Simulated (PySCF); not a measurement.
# From one method to the next for TeF⁻

Aim: see what other levels and later steps give for TeF⁻.

Computed with PySCF 2.14.0. Level: each script names its method and basis.

2 further runs of the same task are left out: 1 for a known fault of the program, 1 that didn't finish.

### Step 1. Where the work starts

TeF⁻: 2 atoms, charge -1, spin multiplicity 1.

Bond lengths: Te1–F2 1.832 Å.

### Step 2. The base run

The input, input.py:

```python
from pyscf import gto, scf, mp

mol = gto.M(
    atom='Te 0 0 0; F 0 0 1.832',
    basis='sbkjc',
    ecp={'Te': 'sbkjc', 'F': 'sbkjc'},
    charge=-1,
    spin=0,
    verbose=3,
)
mf = scf.UHF(mol)
mf.kernel()
mp.MP2(mf).kernel()
mf.dip_moment()
print('orbital energies (hartree):', [e[max(0, n-3):n+3].round(4) for e, n in zip(mf.mo_energy, mol.nelec)])
```

Launch:

```console
$ OMP_NUM_THREADS=1 python input.py
```

The log of the run:

```text
converged SCF energy = -31.7230818695634  <S^2> = -5.3290705e-15  2S+1 = 1
E(UMP2) = -31.8490041014596  E_corr = -0.125922231896283
E(SCS-UMP2) = -31.8459954864085  E_corr = -0.122913616845139

WARN: System has nonzero charge -1; the dipole moment is origin-dependent.
Location of origin: [0. 0. 0.]

Dipole moment(X, Y, Z, Debye):  0.00000,  0.00000, -3.57046
orbital energies (hartree): [array([-0.3454, -0.0741, -0.0741,  0.267 ,  0.4958,  0.4958]), array([-0.3454, -0.0741, -0.0741,  0.267 ,  0.4958,  0.4958])]
```

Run time: 0.87 s. Hardware: 1 thread of Arm Neoverse V1, shared host; peak memory 0.11 GiB.

It gives: E(SCF) = -31.723082 Eh, E(MP2) − E(SCF) = -0.12592 Eh.

The bond length is a typed value, not an optimised one. The dipole of an ion depends on the origin.

### Step 3. Population analysis

Edit 1 changes step after the SCF: mp2 → analyze.

Changes to input.py since step 2:

```diff
@@ -1,2 +1,2 @@
-from pyscf import gto, scf, mp
+from pyscf import gto, scf
 
@@ -12,3 +12,3 @@
 mf.kernel()
-mp.MP2(mf).kernel()
+mf.mulliken_pop()
 mf.dip_moment()
```

Launch:

```console
$ OMP_NUM_THREADS=1 python input.py
```

The log of the run:

```text
converged SCF energy = -31.7230818695634  <S^2> = -5.3290705e-15  2S+1 = 1
 ** Mulliken pop       alpha | beta **
pop of  0 Te 5s        0.82584 | 0.82584
pop of  0 Te 6s        0.17225 | 0.17225
pop of  0 Te 5px       0.65067 | 0.65067
pop of  0 Te 5py       0.65067 | 0.65067
pop of  0 Te 5pz       0.16020 | 0.16020
pop of  0 Te 6px       0.35838 | 0.35838
pop of  0 Te 6py       0.35838 | 0.35838
pop of  0 Te 6pz      -0.00551 | -0.00551
pop of  1 F 2s        0.74043 | 0.74043
pop of  1 F 3s        0.24661 | 0.24661
pop of  1 F 2px       0.73304 | 0.73304
pop of  1 F 2py       0.73304 | 0.73304
pop of  1 F 2pz       0.62835 | 0.62835
pop of  1 F 3px       0.25792 | 0.25792
pop of  1 F 3py       0.25792 | 0.25792
pop of  1 F 3pz       0.23183 | 0.23183
In total             7.00000 | 7.00000
 ** Mulliken atomic charges   ( Nelec_alpha | Nelec_beta ) **
charge of  0Te =     -0.34173  (     3.17087      3.17087 )
charge of  1F =     -0.65827  (     3.82913      3.82913 )

WARN: System has nonzero charge -1; the dipole moment is origin-dependent.
Location of origin: [0. 0. 0.]

Dipole moment(X, Y, Z, Debye):  0.00000,  0.00000, -3.57046
orbital energies (hartree): [array([-0.3454, -0.0741, -0.0741,  0.267 ,  0.4958,  0.4958]), array([-0.3454, -0.0741, -0.0741,  0.267 ,  0.4958,  0.4958])]
```

Wall time 0.67 s (1 thread of Arm Neoverse V1, shared host).

Outcome: E(SCF) = -31.723082 Eh (no change).

### Step 4. B3pw91 (UKS)

Edit 2 changes functional: none (Hartree–Fock) → b3pw91; SCF type: UHF → UKS; step after the SCF: mp2 → analyze.

Changes to input.py since step 2:

```diff
@@ -1,2 +1,2 @@
-from pyscf import gto, scf, mp
+from pyscf import gto, dft
 
@@ -10,5 +10,5 @@
 )
-mf = scf.UHF(mol)
+mf = dft.UKS(mol, xc='b3pw91')
 mf.kernel()
-mp.MP2(mf).kernel()
+mf.mulliken_pop()
 mf.dip_moment()
```

Launch:

```console
$ OMP_NUM_THREADS=1 python input.py
```

The log of the run:

```text
converged SCF energy = -32.2875652523917  <S^2> = -4.4408921e-15  2S+1 = 1
 ** Mulliken pop       alpha | beta **
pop of  0 Te 5s        0.84114 | 0.84114
pop of  0 Te 6s        0.15084 | 0.15084
pop of  0 Te 5px       0.64827 | 0.64827
pop of  0 Te 5py       0.64827 | 0.64827
pop of  0 Te 5pz       0.20444 | 0.20444
pop of  0 Te 6px       0.35861 | 0.35861
pop of  0 Te 6py       0.35861 | 0.35861
pop of  0 Te 6pz      -0.00322 | -0.00322
pop of  1 F 2s        0.73898 | 0.73898
pop of  1 F 3s        0.24835 | 0.24835
pop of  1 F 2px       0.73610 | 0.73610
pop of  1 F 2py       0.73610 | 0.73610
pop of  1 F 2pz       0.61485 | 0.61485
pop of  1 F 3px       0.25702 | 0.25702
pop of  1 F 3py       0.25702 | 0.25702
pop of  1 F 3pz       0.20463 | 0.20463
In total             7.00000 | 7.00000
 ** Mulliken atomic charges   ( Nelec_alpha | Nelec_beta ) **
charge of  0Te =     -0.41391  (     3.20695      3.20695 )
charge of  1F =     -0.58609  (     3.79305      3.79305 )

WARN: System has nonzero charge -1; the dipole moment is origin-dependent.
Location of origin: [0. 0. 0.]

Dipole moment(X, Y, Z, Debye): -0.00000, -0.00000, -3.04072
orbital energies (hartree): [array([-0.193 ,  0.0152,  0.0152,  0.1502,  0.3801,  0.3801]), array([-0.193 ,  0.0152,  0.0152,  0.1502,  0.3801,  0.3801])]
```

Run time: 1.4 s. Hardware: 1 thread of Arm Neoverse V1, shared host.

Result: E(SCF) = -32.287565 Eh.

### Step 5. ROHF

Edit 3 changes SCF type: UHF → ROHF.

The input, input.py:

```python
from pyscf import gto, scf, mp

mol = gto.M(
    atom='Te 0 0 0; F 0 0 1.832',
    basis='sbkjc',
    ecp={'Te': 'sbkjc', 'F': 'sbkjc'},
    charge=-1,
    spin=0,
    verbose=3,
)
mf = scf.ROHF(mol)
mf.kernel()
mp.MP2(mf).kernel()
mf.dip_moment()
print('orbital energies (hartree):', mf.mo_energy[..., max(0, mol.nelec[1]-3):mol.nelec[0]+3].round(4))
```

Launch:

```console
$ OMP_NUM_THREADS=1 python input.py
```

The log of the run:

```text
converged SCF energy = -31.7230818695634

WARN: RMP2 method does not support ROHF method. ROHF object is converted to UHF object and UMP2 method is called.

E(UMP2) = -31.8490041014596  E_corr = -0.125922231896284
E(SCS-UMP2) = -31.8459954864085  E_corr = -0.122913616845139

WARN: System has nonzero charge -1; the dipole moment is origin-dependent.
Location of origin: [0. 0. 0.]

Dipole moment(X, Y, Z, Debye): -0.00000, -0.00000, -3.57046
orbital energies (hartree): [-0.3454 -0.0741 -0.0741  0.267   0.4958  0.4958]
```

It took 0.82 s on 1 thread of Arm Neoverse V1, shared host.

Outcome: E(SCF) = -31.723082 Eh (no change), E(MP2) − E(SCF) = -0.12592 Eh.

### Step 6. TDHF

Edit 4 changes step after the SCF: mp2 → tddft; number of roots: none → 8.

Changes to input.py since step 2:

```diff
@@ -1,2 +1,2 @@
-from pyscf import gto, scf, mp
+from pyscf import gto, scf, tdscf
 
@@ -12,3 +12,6 @@
 mf.kernel()
-mp.MP2(mf).kernel()
+td = tdscf.TDHF(mf)
+td.nstates = 8
+td.kernel()
+td.analyze(verbose=3)
 mf.dip_moment()
```

Launch:

```console
$ OMP_NUM_THREADS=1 python input.py
```

The log of the run:

```text
converged SCF energy = -31.7230818695634  <S^2> = -5.3290705e-15  2S+1 = 1
Excitation energies (eV)
[1.84287947 1.84287947 2.9223553  2.9223553  7.66229135 7.82353312
 8.55446534 8.55446534]

** Excitation energies and oscillator strengths **
Excited State   1:      1.84288 eV    672.77 nm  f=0.0000
Excited State   2:      1.84288 eV    672.77 nm  f=0.0000
Excited State   3:      2.92236 eV    424.26 nm  f=0.0092
Excited State   4:      2.92236 eV    424.26 nm  f=0.0092
Excited State   5:      7.66229 eV    161.81 nm  f=0.0000
Excited State   6:      7.82353 eV    158.48 nm  f=0.0000
Excited State   7:      8.55447 eV    144.94 nm  f=0.0000
Excited State   8:      8.55447 eV    144.94 nm  f=0.0000

WARN: System has nonzero charge -1; the dipole moment is origin-dependent.
Location of origin: [0. 0. 0.]

Dipole moment(X, Y, Z, Debye):  0.00000,  0.00000, -3.57046
orbital energies (hartree): [array([-0.3454, -0.0741, -0.0741,  0.267 ,  0.4958,  0.4958]), array([-0.3454, -0.0741, -0.0741,  0.267 ,  0.4958,  0.4958])]
```

It took 0.96 s on 1 thread of Arm Neoverse V1, shared host.

Result: E(SCF) = -31.723082 Eh (no change), excitations 1.84, 1.84, 2.92, 2.92, 7.66 eV.

The absorption lines that the run found.

```csv
excitation energy (eV),relative intensity
2.92,100
```

### Step 7. Frequency run

Edit 5 changes step after the SCF: mp2 → frequency.

Changes to input.py since step 2:

```diff
@@ -1,2 +1,3 @@
-from pyscf import gto, scf, mp
+from pyscf import gto, scf
+from pyscf.hessian import thermo
 
@@ -12,3 +13,4 @@
 mf.kernel()
-mp.MP2(mf).kernel()
+hess = mf.Hessian().kernel()
+print('wavenumber (cm^-1) =', thermo.harmonic_analysis(mol, hess)['freq_wavenumber'].round(1))
 mf.dip_moment()
```

Launch:

```console
$ OMP_NUM_THREADS=1 python input.py
```

The log of the run:

```text
converged SCF energy = -31.7230818695634  <S^2> = -5.3290705e-15  2S+1 = 1
wavenumber (cm^-1) = [806.1]

WARN: System has nonzero charge -1; the dipole moment is origin-dependent.
Location of origin: [0. 0. 0.]

Dipole moment(X, Y, Z, Debye):  0.00000,  0.00000, -3.57046
orbital energies (hartree): [array([-0.3454, -0.0741, -0.0741,  0.267 ,  0.4958,  0.4958]), array([-0.3454, -0.0741, -0.0741,  0.267 ,  0.4958,  0.4958])]
```

It took 1.5 s on 1 thread of Arm Neoverse V1, shared host.

This run: E(SCF) = -31.723082 Eh (no change), wavenumbers 806 cm⁻¹.

The bond length is a typed value, not an optimised one, so the wavenumber is not that of the minimum.

### Step 8. TDHF

Edit 6 changes step after the SCF: mp2 → tddft; number of roots: none → 4.

Changes to input.py since step 2:

```diff
@@ -1,2 +1,2 @@
-from pyscf import gto, scf, mp
+from pyscf import gto, scf, tdscf
 
@@ -12,3 +12,6 @@
 mf.kernel()
-mp.MP2(mf).kernel()
+td = tdscf.TDHF(mf)
+td.nstates = 4
+td.kernel()
+td.analyze(verbose=3)
 mf.dip_moment()
```

Launch:

```console
$ OMP_NUM_THREADS=1 python input.py
```

The log of the run:

```text
converged SCF energy = -31.7230818695634  <S^2> = -5.3290705e-15  2S+1 = 1
Excitation energies (eV)
[1.84287947 1.84287947 2.9223553  2.9223553 ]

** Excitation energies and oscillator strengths **
Excited State   1:      1.84288 eV    672.77 nm  f=0.0000
Excited State   2:      1.84288 eV    672.77 nm  f=0.0000
Excited State   3:      2.92236 eV    424.26 nm  f=0.0092
Excited State   4:      2.92236 eV    424.26 nm  f=0.0092

WARN: System has nonzero charge -1; the dipole moment is origin-dependent.
Location of origin: [0. 0. 0.]

Dipole moment(X, Y, Z, Debye):  0.00000,  0.00000, -3.57046
orbital energies (hartree): [array([-0.3454, -0.0741, -0.0741,  0.267 ,  0.4958,  0.4958]), array([-0.3454, -0.0741, -0.0741,  0.267 ,  0.4958,  0.4958])]
```

Wall time 0.89 s (1 thread of Arm Neoverse V1, shared host).

Outcome: E(SCF) = -31.723082 Eh (no change), excitations 1.84, 1.84, 2.92, 2.92 eV.

The absorption lines that the run found.

| excitation energy (eV) | relative intensity |
| --- | --- |
| 2.92 | 100 |

### Step 9. All runs together

| run | E(SCF) (hartree) | from base (eV) | after the SCF |
| --- | --- | --- | --- |
| base | -31.723082 | 0 | MP2 correlation -3.427 eV |
| population analysis | -31.723082 | 0.0000 | n/a |
| b3pw91 (UKS) | -32.287565 | not comparable | n/a |
| ROHF | -31.723082 | 0.0000 | MP2 correlation -3.427 eV |
| TDHF | -31.723082 | 0.0000 | lowest root found 1.84 eV |
| frequency run | -31.723082 | 0.0000 | highest mode 806 cm⁻¹ |
| TDHF | -31.723082 | 0.0000 | lowest root found 1.84 eV |

Wall time on 1 thread of Arm Neoverse V1, shared host, start-up included: base 0.87 s; population analysis 0.67 s; b3pw91 (UKS) 1.4 s; ROHF 0.82 s; TDHF 0.96 s; frequency run 1.5 s; TDHF 0.89 s.

With ROHF the SCF ends at the base energy. Total energies of different functionals can't be compared with each other; differences within one functional can.
